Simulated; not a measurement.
# ThSb (rocksalt): from the first guess to the electronic structure, part 2 of 2

Aim: bring ThSb (rocksalt) to zero pressure, then compute its bands, density of states and charges.

unnamed code; DFT HSE06, scalar-relativistic, plane waves, PAW (the target; the first runs use scalar-relativistic PBE).

### Step 9. A single point with the electronic structure

File input.yaml:

```yaml
crystal:
  lattice:
    - [0.0, 3.1701816934, 3.1701816934]
    - [3.1701816934, 0.0, 3.1701816934]
    - [3.1701816934, 3.1701816934, 0.0]
  atoms:
    - { symbol: Th, position: [0.5, 0.5, 0.5] }
    - { symbol: Sb, position: [0.0, 0.0, 0.0] }
basis:
  ecutwfc: 420
  ecutrho_ratio: 4
kpoints:
  mp_grid: { grid: [6, 6, 6] }
  band_path:
    path:
      - [[0.0, 0.0, 0.0], [0.5, 0.0, 0.5], [0.625, 0.25, 0.625]]
      - [[0.375, 0.375, 0.75], [0.0, 0.0, 0.0], [0.5, 0.5, 0.5], [0.5, 0.25, 0.75], [0.5, 0.0, 0.5]]
    npoints: 4
hamiltonian:
  xc: hse06
scf:
  occupations: { method: gaussian, width: 0.05 }
  n_extra_bands: 8
output:
  forces: true
  stress: true
  eigenvalues: true
  populations: true
  hubbard: { sites: [{ species: Th, l: f }] }
  dos: { projected: true, de: 0.02 }
  bader: false
  write_density: true
  write_potential: true
  elf: true
  volumetric_format: npy
```

Run with:

```
$ dft run input.yaml --threads 4 --pin off --max-ram 8192MiB --backend cpu --events-out ev --progress --plain --runs-dir out
```

What it wrote:

```text
Warning: output.stress: scf.convergence.dr2_threshold = 1e-7 eV (the SCF's general default) is looser than the 2e-10 eV advised for a printed stress (1e-10 eV for each atom of the cell: 2). What an SCF threshold leaves in a stress goes as its square root, and in the free energy as the threshold itself, and one threshold admits the most on a small cell: of the crystals measured, under no hybrid functional and no lock of the moments, on runs that ended without the residual-converged pass, on stresses that held no estimate of that error, the worst erred by over 100 MPa in a component at 1e-7 eV an atom and by under 5 at 1e-10. Set scf.convergence.dr2_threshold to 2e-10 eV or tighter. The threshold is an SCF's pass mark: one that does not reach it within its budget of iterations ends unconverged, or closes short of it on a stop that the run arms, and scf.convergence.dr2_threshold's page says what that costs each kind of run
Warning: output.stress: scf.exx.energy_threshold = 1e-6 eV is looser than the 2e-8 eV advised for a stress under a hybrid functional (1e-8 eV for each atom of the cell: 2). Every SCF of the exchange loop can meet its threshold on dr2 while the loop round them stops early: no threshold on dr2 bounds what that leaves in the stress. Set scf.exx.energy_threshold to 2e-8 eV or tighter. The threshold is the loop's pass mark: a loop that does not reach it within its budget of cycles ends unconverged, and scf.exx.energy_threshold's page has the law
Warning: RAYON_NUM_THREADS=4 ignored (pool sized by the plan → 4); use --threads N
Th: projections on atomic orbitals take those of the free atom [Xe 4f14 5d10] 5f0 6s2 6p6 6d2 7s2, of charge +0.00 (hamiltonian.pseudopotentials.projection_atoms); the dataset's partial waves leave at most 9.8e-5 of an orbital's norm unspanned inside its sphere
scf.n_extra_bands = 8 over 14 filled bands (N_el = 27.0): the run solves 22 bands
Engine: dft, x86_64-unknown-linux-gnu
Pseudopotentials: kind: paw
Pseudopotential: Th, paw, valence charge 12, recommended cutoff 420 eV (normal), Th.paw
Pseudopotential: Sb, paw, valence charge 15, recommended cutoff 420 eV (normal), Sb.paw
Functional definition: HSE06
  parameter a = 0.25
  parameter omega = 0.11/bohr
  exchange = pbe_x - a*pbe_x_sr(omega) + a*exact_x_sr(omega)
  correlation = pbe_c
Crystal: 2 atoms, lattice volume = 63.721 Å³
Basis set: ecut = 420 eV, 1243 PW (Γ), exchange–correlation on 60×60×60 points (8 copies of the dense FFT grid, shifted against one another)
Bands: 22, of which v1, the nominal top of the filled ones, is band 14 counted from 1 (13 counted from 0)
Symmetry: 48 space group operations
Space group: Fm-3m (ITA 225), of the structure as read, at distance tolerance 4.0e-5 Å
k-points: 16 of 216
Non-local potential: Th, projectors of the file, l = 0: 3, l = 1: 2, l = 2: 2, l = 3: 3
Non-local potential: Sb, projectors of the file, l = 0: 2, l = 1: 2, l = 2: 2, l = 3: 2
PAW form: soft (Blöchl's): semilocal exchange-correlation on the pseudo side does not see the compensation charge
PAW frozen core: Th, regenerated for the run's functional, and the local potential with it (the file was generated under x = pbe(κ = 0.804, μ = 0.2195149727645171), c = pbe(β = 0.06672455060314922))
PAW frozen core: Sb, regenerated for the run's functional, and the local potential with it (the file was generated under x = pbe(κ = 0.804, μ = 0.2195149727645171), c = pbe(β = 0.06672455060314922))
PAW one-centre angular grid: Th, 590 points (default); XC on 64 Gauss nodes
PAW one-centre angular grid: Sb, 590 points (default); XC on 64 Gauss nodes
Initial density: superposition of atomic densities (neutral atoms: chi_scale 0, normalization atom), corrected by the library's trained network
Initial wavefunctions: pseudopotential atomic-orbital guess
Functional: x = pbe(κ = 0.804, μ = 0.2195149727645171), c = pbe(β = 0.06672455060314922), warm-up for x = pbe(κ = 0.804, μ = 0.2195149727645171) + 0.25 (exact − pbe) at short range (hse, ω = 0.20786987370883472 Å⁻¹), c = pbe(β = 0.06672455060314922); HSE06 as pw.x's `hse` composes it (authors' and Libxc's form: `xc: wpbeh`)
SCF iter   1: F=—  HF=-19719.973283 eV  |F-HF|=—  |Δ(HF+E_count)|=         —  Δρ=1.25e-3  dr2=1.54e-3  ethr=1.77e-3  ⟨swp⟩=5.2  Hψ=1517  notcnv=0
preconditioner: auto → none  [insulator: Δε(μ)=0.157 eV  Ē_g=5.645 eV  σ=0.050 eV  W_gap=0.73  n_scr=14 (ndim 8)  ℏωp=14.0 eV  f_vac=0.000  D(μ)=0.75/eV (n_scr^D=0)]
SCF iter   2: F=—  HF=-19719.974093 eV  |F-HF|=—  |Δ(HF+E_count)|=   8.10e-4  Δρ=6.57e-4  dr2=3.47e-4  ethr=5.72e-6  ⟨swp⟩=5.0  Hψ=1131  notcnv=0  defer=1
iter 3 solved again at ethr=7.96e-8 eV; its pass at ethr=1.28e-6 eV (dr2=2.15e-5 eV) is discarded
SCF iter   3: F=—  HF=-19719.974030 eV  |F-HF|=—  |Δ(HF+E_count)|=   6.32e-5  Δρ=3.41e-4  dr2=2.08e-5  ethr=7.96e-8  ⟨swp⟩=3.3  Hψ=1401  notcnv=0
SCF iter   4: F=—  HF=-19719.974070 eV  |F-HF|=—  |Δ(HF+E_count)|=   4.02e-5  Δρ=3.63e-5  dr2=9.03e-7  ethr=7.72e-8  ⟨swp⟩=3.0  Hψ=711  notcnv=0
SCF iter   5: F=—  HF=-19719.974070 eV  |F-HF|=—  |Δ(HF+E_count)|=   1.96e-7  Δρ=1.79e-5  dr2=2.22e-7  ethr=3.34e-9  ⟨swp⟩=3.4  Hψ=632  notcnv=0
SCF iter   6: F=—  HF=-19719.974070 eV  |F-HF|=—  |Δ(HF+E_count)|=   3.59e-8  Δρ=5.15e-6  dr2=3.69e-8  ethr=8.23e-10  ⟨swp⟩=4.3  Hψ=771  notcnv=0
SCF iter   7: F=—  HF=-19719.974070 eV  |F-HF|=—  |Δ(HF+E_count)|=   9.95e-9  Δρ=9.74e-7  dr2=9.78e-10  ethr=1.37e-10  ⟨swp⟩=4.1  Hψ=721  notcnv=0
SCF iter   8: F=-19719.974070 eV  HF=-19719.974070 eV  |F-HF|=7.28e-12  |Δ(HF+E_count)|=  3.46e-10  Δρ=2.22e-7  dr2=2.09e-11  ethr=3.62e-12  ⟨swp⟩=4.9  Hψ=976  notcnv=0
SCF 1 converged in 8 iterations: F = -19719.974070 eV  dr2 = 2.09e-11
Initial density: handed on by an earlier stage of this run
Initial wavefunctions: those handed on with the density
Functional: x = pbe(κ = 0.804, μ = 0.2195149727645171) + 0.25 (exact − pbe) at short range (hse, ω = 0.20786987370883472 Å⁻¹), c = pbe(β = 0.06672455060314922); HSE06 as pw.x's `hse` composes it (authors' and Libxc's form: `xc: wpbeh`)
Exchange kernel: α = 0.2500, screened, ω = 0.2079 Å⁻¹, Wigner–Seitz truncation, v(0) = 1046.8854 eV·Å³, q-mesh 6×6×6, nearest image of the exchange supercell L = 26.90 Å, pair-density grid 18×18×18, without the augmentation charges, whose exchange is taken in its separable form by FFT convolution over the k-point mesh (sized by the pseudopotential files, 25×25×25 at the most), smooth part of the exact exchange by density-matrix convolution
Frozen-core exchange: fock
iter 1 solved again at ethr=2.20e-4 eV; its pass at ethr=1.00e-1 eV (dr2=5.94e-2 eV) is discarded
SCF iter   1: F=—  HF=-19726.915005 eV  |F-HF|=—  |Δ(HF+E_count)|=         —  Δρ=9.16e-3  dr2=1.18e-1  ethr=2.20e-4  ⟨swp⟩=6.4  Hψ=1929  notcnv=0
eigensolver tolerance schedule calibrated: the retry pair's looser diagonalisation under-reported the residual by θ = 0.45 (0.17/decade); ethr = c·dr2/N_el runs at the constant in force after the calibration composes with the one it found (an armed cap, an earlier calibration), c = 3.5e-2
preconditioner: auto → none  [insulator: Δε(μ)=0.217 eV  Ē_g=7.469 eV  σ=0.050 eV  W_gap=0.75  n_scr=14 (ndim 8)  ℏωp=14.0 eV  f_vac=0.000  D(μ)=0.67/eV (n_scr^D=0)]
SCF iter   2: F=—  HF=-19726.871011 eV  |F-HF|=—  |Δ(HF+E_count)|=   4.40e-2  Δρ=2.36e-3  dr2=4.72e-3  ethr=1.40e-4  ⟨swp⟩=4.9  Hψ=1188  notcnv=0
SCF iter   3: F=—  HF=-19726.880341 eV  |F-HF|=—  |Δ(HF+E_count)|=   9.33e-3  Δρ=1.64e-3  dr2=1.15e-3  ethr=5.19e-6  ⟨swp⟩=5.2  Hψ=1186  notcnv=0
SCF iter   4: F=—  HF=-19726.880072 eV  |F-HF|=—  |Δ(HF+E_count)|=   2.69e-4  Δρ=7.23e-4  dr2=1.49e-4  ethr=1.45e-6  ⟨swp⟩=4.2  Hψ=885  notcnv=0
SCF iter   5: F=—  HF=-19726.880072 eV  |F-HF|=—  |Δ(HF+E_count)|=   3.58e-7  Δρ=6.69e-5  dr2=4.77e-5  ethr=1.46e-7  ⟨swp⟩=2.8  Hψ=610  notcnv=0
SCF iter   6: F=—  HF=-19726.880581 eV  |F-HF|=—  |Δ(HF+E_count)|=   5.10e-4  Δρ=2.09e-4  dr2=7.47e-5  ethr=2.64e-9  ⟨swp⟩=7.1  Hψ=1588  notcnv=0
SCF iter   7: F=-19726.880553 eV  HF=-19726.880553 eV  |F-HF|=2.21e-7  |Δ(HF+E_count)|=   2.81e-5  Δρ=2.63e-5  dr2=9.56e-7  ethr=2.64e-9  ⟨swp⟩=5.8  Hψ=1386  notcnv=0
SCF 2 stopped early in 7 iterations: F = -19726.880553 eV  dr2 = 9.56e-7
hybrid outer 1: dexx = +1.241e-2 eV, tail = 3.15e-5 eV
Exchange kernel: α = 0.2500, screened, ω = 0.2079 Å⁻¹, Wigner–Seitz truncation, v(0) = 1046.8854 eV·Å³, q-mesh 6×6×6, nearest image of the exchange supercell L = 26.90 Å, pair-density grid 18×18×18, without the augmentation charges, whose exchange is taken in its separable form by FFT convolution over the k-point mesh (sized by the pseudopotential files, 25×25×25 at the most), smooth part of the exact exchange by density-matrix convolution
Frozen-core exchange: fock
SCF iter   1: F=—  HF=-19726.880376 eV  |F-HF|=—  |Δ(HF+E_count)|=         —  Δρ=4.23e-5  dr2=2.80e-6  ethr=5.83e-7  ⟨swp⟩=7.1  Hψ=1029  notcnv=0
preconditioner: auto → none  [insulator: Δε(μ)=0.215 eV  Ē_g=7.099 eV  σ=0.050 eV  W_gap=0.75  n_scr=14 (ndim 8)  ℏωp=14.0 eV  f_vac=0.000  D(μ)=0.67/eV (n_scr^D=0)]
SCF iter   2: F=—  HF=-19726.880375 eV  |F-HF|=—  |Δ(HF+E_count)|=   6.98e-7  Δρ=1.37e-5  dr2=1.46e-7  ethr=8.63e-9  ⟨swp⟩=3.9  Hψ=738  notcnv=0
SCF iter   3: F=—  HF=-19726.880376 eV  |F-HF|=—  |Δ(HF+E_count)|=   4.95e-7  Δρ=5.42e-6  dr2=3.46e-8  ethr=2.46e-10  ⟨swp⟩=5.6  Hψ=1248  notcnv=0
SCF iter   4: F=-19726.880376 eV  HF=-19726.880376 eV  |F-HF|=7.71e-10  |Δ(HF+E_count)|=   1.23e-8  Δρ=1.01e-6  dr2=1.25e-9  ethr=1.11e-10  ⟨swp⟩=4.7  Hψ=746  notcnv=0
SCF 3 converged in 4 iterations: F = -19726.880376 eV  dr2 = 1.25e-9
  Residual-converged pass: ⟨swp⟩=3.3  Hψ=791  notcnv=0  max |occ|·‖R‖ = 2.3e-6 eV (tolerance 2.4e-6 eV)  dr2=1.44e-9  dr2_onsite=2.24e-10  max |Δocc| = 9.6e-14
hybrid outer 2: dexx = +5.508e-7 eV, tail = 6.59e-9 eV, Δε = 2.79e-3 eV (about 5.63e-5 eV left of the loop's levels)
NSCF: frozen V_eff on 26 k-points
hybrid SCF converged: 2 outer / 11 inner (+8 warm-up), last move |dexx| = 5.51e-7 eV, tail = 6.59e-9 eV
Stability not checked: this state was not tested for a lower state beside it, because the functional holds exact exchange (a hybrid, or Hartree-Fock), whose exchange loop this test does not read (fock_operator; see scf.lower_state_search)
Free energy (F): -19726.880376 eV
Frozen-core exchange: fock
Harris-Foulkes:  -19726.880376 eV  (|F-HF|=7.71e-10)
Internal energy: -19726.879543 eV  (E = F + TS)
E sigma→0 (E₀):  -19726.879960 eV
Entropy (-TS):   -0.000832 eV (-0.416 meV/atom)
Fermi energy:    13.069058 eV
--- Per-component energies (eV) ---
  E_band       = -211.043736
  E_kinetic    = 431.315289
  E_local      = -2003.093188  (includes V_loc(G=0)·N_el)
  E_nonlocal   = 518.173628
  E_hartree    = 853.432449
  E_xc         = -419.411666
  E_vxc        = -220.687696  (∫ρ·V_xc dr)
  E_exx        = -63.220601  (= α·E_x^exact, valence–valence)
  E_paw        = -16677.222926  (= ΣΔE_a)
  E_vpaw       = -517.175612  (= ΣTr[D̂ρ^β])
  E_aug_tail   = -0.000002  (compensation charges beyond the density's cutoff)
  E_ewald      = -2366.627723
  E_core_change = -0.224802  (= ΣΔE_core)
  E_smearing   = -0.000832  (= −TS)
  E_closure    = -0.000001  (closes the sum)
  Σ components = -19726.880376   (vs F -19726.880376, Δ=0.00e0)
--- Forces (eV/Å), atoms counted from 1 ---
  atom   1  Th     0.00000000    -0.00000000    -0.00000000
  atom   2  Sb    -0.00000000     0.00000000     0.00000000
  max |Σ_I F_I| component: 8.81e-30 eV/Å
--- Stress (GPa, compression-positive) ---
        0.000536       0.000000       0.000000
       -0.000000       0.000536      -0.000000
       -0.000000      -0.000000       0.000536
  P = ⅓ Tr σ = 0.0005 GPa (0.005 kbar)
--- Band table (eV; the first three rows and the last of 16) ---
  k-point 0: bands = ["-30.3933", "-18.2148", "-18.2148", "-18.1732", "-18.1732", "-18.1732", "-6.9668", "-6.9668", "-6.9668", "1.1304", "11.5506", "11.5506", "11.5506", "12.9092", "12.9092", "12.9092", "13.8891", "13.8891", "14.6301", "16.0065", "16.0065", "16.0065"]
  k-point 1: bands = ["-30.3892", "-18.2158", "-18.2158", "-18.1730", "-18.1726", "-18.1726", "-7.1167", "-6.9674", "-6.9674", "1.5783", "10.0702", "10.6636", "10.6636", "13.0452", "13.3226", "13.3226", "14.7505", "14.7505", "15.1875", "16.0075", "16.0075", "16.0164"]
  k-point 2: bands = ["-30.3809", "-18.2179", "-18.2179", "-18.1726", "-18.1711", "-18.1711", "-7.3918", "-6.9686", "-6.9686", "2.6097", "8.1050", "9.6706", "9.6706", "13.4744", "14.2491", "14.2491", "15.4901", "15.4901", "15.7629", "15.9320", "15.9320", "16.0363"]
  k-point 15: bands = ["-30.3724", "-18.2151", "-18.2081", "-18.1733", "-18.1697", "-18.1678", "-7.3205", "-7.1942", "-7.1387", "2.3747", "9.4695", "9.8279", "10.0262", "12.7819", "14.6314", "15.3690", "15.3690", "15.4749", "15.4866", "15.9087", "16.2898", "16.7385"]
--- Löwdin populations: 2 sites ---
  site symbol       q [e]
     0     Th     11.7988
     1     Sb     15.1411
  spilling = 0.002227 (of n_electrons = 27.000000)
--- Occupation matrices: 1 shell (Löwdin-built; ε = 2.00e-2, provisional) ---
  Th0 f_5F: site group Oh (m-3m)
  Th0 f_5F -      Tr n = 0.2072  λ = 0.013 0.023 0.023 0.023 0.042 0.042 0.042  [7× z3 0.14 (T1u 0.43) T1u(0.43)]
  Tr n, λ and their labels are of the run-group-symmetrised matrices; stabiliser: 96 of 96 elements of G0×{1,Θ} (closed), max defect 1.8e-16 at τ = 4.2e-3
```

Wall time 4.5 min (4 threads of Intel Xeon Platinum 8259CL at 2.50GHz (Skylake/Cascade Lake), shared host); peak memory 2.2 GiB.

Read off: volume 31.860 Å³/atom, pressure 0.00 GPa, metallic.

Levels next to the Fermi level at the named points, in eV from the Fermi level:

```
point             filled           empty
    Γ  -0.16 -0.16 -0.16  0.82 0.82 1.56
    X  -2.19 -1.95 -1.95  2.11 2.22 2.27
    U  -3.25 -2.90 -0.55  1.87 1.96 2.27
    K  -3.25 -2.90 -0.55  1.87 1.96 2.27
    L  -5.92 -3.76 -3.76  1.08 1.94 1.94
    W  -4.04 -3.21 -3.21  0.71 0.71 2.30
```

Bands that cross the Fermi level on the path (counted from 0), with the number of crossings: 13: 4, 14: 3, 15: 3.

Counts of states by energy window, in eV from the Fermi level:

```
from  to  total  Th 5f  Th 6d  Sb 5p
  -7  -6   0.00   0.00   0.00   0.00
  -6  -5   0.34   0.00   0.09   0.17
  -5  -4   1.26   0.03   0.31   0.67
  -4  -3   2.81   0.07   1.00   1.59
  -3  -2   1.55   0.12   0.51   0.87
  -2  -1   0.18   0.02   0.09   0.06
  -1   0   0.73   0.13   0.47   0.09
   0   1   1.50   0.46   0.81   0.09
   1   2   3.21   1.79   1.14   0.06
```

The projection uses the shells of the potentials' files: it has no valence p orbitals on Th, so such weight is missing from the shares.

The maps below are laid out on this run's own conventional cell (a, b, c = 6.340, 6.340, 6.340 Å).

Density in a lattice plane of the grid's cell (edges 6.34 and 6.34 Å, at 0.000 of the third edge), which holds Th and Sb.

Values in e/Å³, 12 rows by 12 columns:
```
 5.26  1.60  0.38  0.19  0.48  1.46  1.32  1.46  0.48  0.19  0.38  1.60
 0.53  0.38  0.20  0.11  0.16  0.48  0.77  0.48  0.16  0.11  0.20  0.38
 0.25  0.19  0.11  0.08  0.11  0.19  0.25  0.19  0.11  0.08  0.11  0.19
 0.77  0.48  0.16  0.11  0.20  0.38  0.53  0.38  0.20  0.11  0.16  0.48
 1.32  1.46  0.48  0.19  0.38  1.60  5.26  1.60  0.38  0.19  0.48  1.46
 0.49  1.32  0.77  0.25  0.53  5.26 23.23  5.26  0.53  0.25  0.77  1.32
 1.32  1.46  0.48  0.19  0.38  1.60  5.26  1.60  0.38  0.19  0.48  1.46
 0.77  0.48  0.16  0.11  0.20  0.38  0.53  0.38  0.20  0.11  0.16  0.48
 0.25  0.19  0.11  0.08  0.11  0.19  0.25  0.19  0.11  0.08  0.11  0.19
 0.53  0.38  0.20  0.11  0.16  0.48  0.77  0.48  0.16  0.11  0.20  0.38
 5.26  1.60  0.38  0.19  0.48  1.46  1.32  1.46  0.48  0.19  0.38  1.60
23.23  5.26  0.53  0.25  0.77  1.32  0.49  1.32  0.77  0.25  0.53  5.26
```
Columns run along the first of these edges and rows up along the second, over one cell in 12 and 12 even steps from the bottom left corner. Atoms in the plane (fractional): Th at (0.00, 0.50), Th at (0.50, 0.00), Sb at (0.00, 0.00), Sb at (0.50, 0.50).

ELF in the same plane.

Ten even steps from '0' (0.00) to '9' (0.82):
```
001456337983138973365410
123466325899899852366432
445676312478987421367654
666664211234443111246666
333332223333333332223333
443211246666666664211134
987421367654445676312478
899852366432123466325899
138973365410001456337983
005973365310001356337950
138973365410001456337983
899852366432123466325899
987421367654445676312478
443111246666666664211234
333332223333333332223333
666664211134443211246666
445676312478987421367654
123466325899899852366432
001456337983138973365410
001356337950005973365310
```
Columns run along the first of these edges and rows up along the second, over one cell in 24 and 20 even steps from the bottom left corner. Atoms in the plane (fractional): Th at (0.00, 0.50), Th at (0.50, 0.00), Sb at (0.00, 0.00), Sb at (0.50, 0.50).

Both are smooth fields of the valence electrons: close to the nuclei they are not physical.

The highest ELF values outside the cores: 0.64 beside Sb, off the lines to its neighbours, 1.4 Å from Sb.

### Step 10. What came out

The summary covers parts 1 to 2. Changes of volume or cell count from the first structure of part 1.

| quantity | value |
| --- | --- |
| space group | Fm-3m (No. 225) |
| conventional cell | a = 6.340 Å, b = 6.340 Å, c = 6.340 Å, α = 90.00°, β = 90.00°, γ = 90.00° |
| volume | 31.860 Å³/atom |
| pressure | 0.00 GPa |
| gap | none (metal) |
| states at the Fermi level | about 1 per eV per cell |
| highest ELF outside the cores | 0.64, about 1.4 Å from Sb |

**Reading.** From the first run shown, the volume went from 34.05 to 31.86 Å³/atom (-6.4 %) in 6 runs, where the pressure is zero within 0.01 GPa. HSE06 puts the volume about 1 % below the PBE estimate. It comes out metallic; the largest share of the states at the Fermi level is Th 6d (62 % of the projected weight, then Th 5f with 26 %). Spin–orbit coupling is left out, though the cell holds Th; in elements this heavy it can shift levels and gaps by tenths of an eV. The program warned that the SCF threshold is loose for the stress of this hybrid run. For a metal under a hybrid functional this mesh is coarse.
